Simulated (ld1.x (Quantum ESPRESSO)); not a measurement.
# Ce: generating and testing an ultrasoft potential

Task: generate the file, and judge it by its errors in other configurations, its logarithmic derivatives, its ghosts and its cutoff.

The numbers are computed with ld1.x (Quantum ESPRESSO) 7.5 (LDA (PW92), scalar-relativistic, spin-unpolarised reference atom).

## (1) The design

The settings as typed:

```json
{
 "element": "cerium (Ce, Z = 58)",
 "type": "ultrasoft",
 "frozen core": "[Kr]",
 "valence charge": "22",
 "reference configuration": "4d10 4f1 5s2 5p6 5d1 6s2 6p0",
 "partial waves": "5s (bound): rcut 2.00, rcutus 2.25 bohr; 6s (bound): rcut 2.00, rcutus 2.25 bohr; 5p (bound): rcut 2.30, rcutus 2.35 bohr; 6p (bound, empty): rcut 2.30, rcutus 2.35 bohr; 4d (bound): rcut 1.00, rcutus 1.15 bohr; 5d (bound): rcut 1.00, rcutus 1.15 bohr; 4f (bound): rcut 1.20, rcutus 1.65 bohr; 4f channel at 2.4 Ry: rcut 1.20, rcutus 1.65 bohr",
 "local potential": "all-electron potential smoothed inside 1.25 bohr (lloc = -1)",
 "core correction": "not asked for",
 "augmentation charge": "PSQ, inside the norm-conserving radii"
}
```

## (2) Generation

Input file Ce.in:

```
 &input
   title='Ce', zed=58., rel=1, dft='PW', iswitch=3,
   config='[Xe] 4f1 5d1 6s2 6p0',
   nld=4, rlderiv=2.55, eminld=-10.0, emaxld=5.0, deld=0.04
 /
 &inputp
   pseudotype=3, tm=.true., lloc=-1, rcloc=1.25,
   nlcc=.false.,
   which_augfun='PSQ', rmatch_augfun_nc=.true.,
   file_pseudopw='Ce.UPF', file_wfcaegen='ae.wfc', file_wfcncgen='nc.wfc', file_beta='beta', file_chi='chi', file_wfcusgen='us.wfc'
 /
8
5S  1  0   2.00   0.00  2.00  2.25  0.0
6S  2  0   2.00   0.00  2.00  2.25  0.0
5P  2  1   6.00   0.00  2.30  2.35  0.0
6P  3  1   0.00   0.00  2.30  2.35  0.0
4D  3  2  10.00   0.00  1.00  1.15  0.0
5D  4  2   1.00   0.00  1.00  1.15  0.0
4F  4  3   1.00   0.00  1.20  1.65  0.0
4F  4  3   0.00   2.40  1.20  1.65  0.0
 &test
   configts(1)='4d10 4f1 5s2 5p6 5d1 6s2 6p0'
 /
```

The run is started by

```bash
$ ld1.x < Ce.in > Ce.out
```

The output, Ce.out (without the banner and most projector matrices):

```text
     Program LD1 v.7.5
     --------------------------- All-electron run ----------------------------

     Ce
     scalar relativistic calculation

     atomic number is 58.00
     dft =PW   lsd =0 sic =0 latt =0  beta=0.20 tr2=1.0E-14
     Exchange-correlation= PW
                           (   1   4   0   0   0   0   0)
     mesh =1255 r(mesh) = 100.94310 a.u. xmin = -7.00 dx = 0.01250
     1 Ry =  13.60569312 eV, c = 137.03599908

     n l     nl                  e(Ry)          e(Ha)          e(eV)
     1 0     1S 1( 2.00)     -2956.8415     -1478.4208    -40229.8782
     2 0     2S 1( 2.00)      -473.5130      -236.7565     -6442.4725
     2 1     2P 1( 6.00)      -424.2887      -212.1444     -5772.7421
     3 0     3S 1( 2.00)      -101.9287       -50.9644     -1386.8110
     3 1     3P 1( 6.00)       -86.2724       -43.1362     -1173.7960
     4 0     4S 1( 2.00)       -20.5959       -10.2980      -280.2221
     4 1     4P 1( 6.00)       -15.4808        -7.7404      -210.6268
     3 2     3D 1(10.00)       -63.9741       -31.9870      -870.4115
     5 0     5S 1( 2.00)        -2.9935        -1.4968       -40.7292
     5 1     5P 1( 6.00)        -1.7127        -0.8564       -23.3027
     4 2     4D 1(10.00)        -8.1170        -4.0585      -110.4380
     4 3     4F 1( 1.00)        -0.4126        -0.2063        -5.6135
     5 2     5D 1( 1.00)        -0.2337        -0.1169        -3.1799
     6 0     6S 1( 2.00)        -0.2853        -0.1426        -3.8810
     6 1     6P 1( 0.00)        -0.1036        -0.0518        -1.4095

     final scf error:  8.5E-15 reached in  29 iterations

     Etot =  -17707.772626 Ry,   -8853.886313 Ha, -240926.520239 eV

     Ekin =   18764.786858 Ry,    9382.393429 Ha,  255307.931505 eV
     Encl =  -42907.097882 Ry,  -21453.548941 Ha, -583780.806586 eV
     Eh   =    6839.725366 Ry,    3419.862683 Ha,   93059.204374 eV
     Exc  =    -405.186967 Ry,    -202.593484 Ha,   -5512.849533 eV

     normalization and overlap integrals

     s(1S/1S) =  1.000000  <r> =   0.0246  <r2> =    0.0008  r(max) =   0.0158
     s(2S/2S) =  1.000000  <r> =   0.1053  <r2> =    0.0131  r(max) =   0.0887
     s(2P/2P) =  1.000000  <r> =   0.0924  <r2> =    0.0104  r(max) =   0.0717
     s(3S/3S) =  1.000000  <r> =   0.2790  <r2> =    0.0889  r(max) =   0.2534
     s(3P/3P) =  1.000000  <r> =   0.2770  <r2> =    0.0889  r(max) =   0.2502
     s(4S/4S) =  1.000000  <r> =   0.6377  <r2> =    0.4589  r(max) =   0.5928
     s(4P/4P) =  1.000000  <r> =   0.6753  <r2> =    0.5185  r(max) =   0.6154
     s(3D/3D) =  1.000000  <r> =   0.2537  <r2> =    0.0759  r(max) =   0.2049
     s(5S/5S) =  1.000000  <r> =   1.5147  <r2> =    2.5792  r(max) =   1.3697
     s(5P/5P) =  1.000000  <r> =   1.7599  <r2> =    3.5143  r(max) =   1.5327
     s(4D/4D) =  1.000000  <r> =   0.7448  <r2> =    0.6434  r(max) =   0.6551
     s(4F/4F) =  1.000000  <r> =   1.1021  <r2> =    1.6169  r(max) =   0.7061
     s(5D/5D) =  1.000000  <r> =   2.9463  <r2> =   10.4831  r(max) =   2.1751
     s(6S/6S) =  1.000000  <r> =   4.3008  <r2> =   20.9448  r(max) =   3.6769
     s(6P/6P) =  1.000000  <r> =   5.8274  <r2> =   38.8324  r(max) =   4.9016

     ------------------------ End of All-electron run ------------------------

     --------------------- Generating US pseudopotential ---------------------

      Generating local potential from pseudized AE potential:
      Matching radius rcloc =   1.2500

      Local pseudo, rcloc= 1.239 Estimated cut-off energy=    16.04 Ry
      Wfc-us  5S rcutus= 2.258  Estimated cut-off energy=    10.64 Ry
      Wfc-us  6S rcutus= 2.258  Estimated cut-off energy=    20.96 Ry
      Wfc-us  5P rcutus= 2.374  Estimated cut-off energy=    14.75 Ry
      Wfc-us  6P rcutus= 2.374  Estimated cut-off energy=    25.06 Ry
      Wfc-us  4D rcutus= 1.150  Estimated cut-off energy=    91.66 Ry
      Wfc-us  5D rcutus= 1.150  Estimated cut-off energy=   159.71 Ry
      Wfc-us  4F rcutus= 1.632  Estimated cut-off energy=    59.61 Ry
      Wfc-us  4F rcutus= 1.632  Estimated cut-off energy=    51.05 Ry

     Q pseudized with Bessel functions
     Expected ecutrho=     618.7810 due to l1=  2   l2=  3

     ------------------- End of pseudopotential generation -------------------

     [... the all-electron block is printed once more ...]


     Computing logarithmic derivative in   2.54295
     Computing logarithmic derivative in   2.54295
     Computing the partial wave expansion
     R is outside the sphere for l=    0 j= 0.00
     R is outside the sphere for l=    0 j= 0.00
     R is outside the sphere for l=    1 j= 0.00
     R is outside the sphere for l=    1 j= 0.00
     R is outside the sphere for l=    2 j= 0.00
     R is outside the sphere for l=    2 j= 0.00
     R is outside the sphere for l=    3 j= 0.00
     R is outside the sphere for l=    3 j= 0.00

     ---------------------- Testing the pseudopotential ----------------------

     Ce
     scalar relativistic calculation

     atomic number is 58.00   valence charge is 22.00
     dft =PW   lsd =0 sic =0 latt =0  beta=0.20 tr2=1.0E-14
     mesh =1255 r(mesh) = 100.94310 xmin = -7.00 dx = 0.01250

     n l     nl             e AE (Ry)        e PS (Ry)    De AE-PS (Ry)
     3 2     4D   1(10.00)       -8.11704       -8.11715        0.00010
     4 3     4F   1( 1.00)       -0.41259       -0.41255       -0.00003
     1 0     5S   1( 2.00)       -2.99354       -2.99349       -0.00006
     2 1     5P   1( 6.00)       -1.71272       -1.71267       -0.00005
     4 2     5D   1( 1.00)       -0.23372       -0.23365       -0.00007
     2 0     6S   1( 2.00)       -0.28525       -0.28524       -0.00001
     3 1     6P   1( 0.00)       -0.10359       -0.10359       -0.00001

     eps = 4.4E-15  iter =  8

     Etot =  -17707.772626 Ry,   -8853.886313 Ha, -240926.520239 eV
     Etotps =  -467.745781 Ry,    -233.872890 Ha,   -6364.005554 eV

     Ekin =     147.883936 Ry,      73.941968 Ha,    2012.063454 eV
     Encl =   -1056.906730 Ry,    -528.453365 Ha,  -14379.948628 eV
     Ehrt =     382.064796 Ry,     191.032398 Ha,    5198.256372 eV
     Ecxc =     -40.843078 Ry,     -20.421539 Ha,    -555.698386 eV
     Epseu=     100.055295 Ry,      50.027647 Ha,    1361.321633 eV

     ---------------------- End of pseudopotential test ----------------------
```

Run time: 2.9 s. Hardware: 1 thread of Neoverse-V2, shared host. (Generation and the later configuration tests together.)

Partial waves on a coarse radial grid (AE all-electron, PS pseudo):

| r (bohr) | 6p AE | 6p PS |
| --- | --- | --- |
| 0.118 | -0.0166 | -0.0072 |
| 0.235 | -0.0697 | -0.0277 |
| 0.353 | 0.0361 | -0.0596 |
| 0.470 | 0.1115 | -0.0988 |
| 0.588 | 0.1086 | -0.1415 |
| 0.705 | 0.0532 | -0.1826 |
| 0.822 | -0.0209 | -0.2183 |
| 0.940 | -0.0916 | -0.2454 |
| 1.058 | -0.1466 | -0.2612 |
| 1.175 | -0.1820 | -0.2649 |
| 1.292 | -0.1987 | -0.2567 |
| 1.410 | -0.1988 | -0.2378 |
| 1.528 | -0.1854 | -0.2101 |
| 1.645 | -0.1617 | -0.1763 |
| 1.763 | -0.1303 | -0.1378 |
| 1.880 | -0.0940 | -0.0972 |
| 1.998 | -0.0543 | -0.0553 |
| 2.115 | -0.0134 | -0.0135 |
| 2.232 | 0.0279 | 0.0279 |
| 2.350 | 0.0689 | 0.0689 |
| 2.468 | 0.1087 | 0.1087 |
| 2.585 | 0.1465 | 0.1465 |
| 2.702 | 0.1823 | 0.1823 |
| 2.820 | 0.2161 | 0.2161 |
| 2.938 | 0.2476 | 0.2476 |
| 3.055 | 0.2764 | 0.2764 |

(Continued in part 2 of 2.)
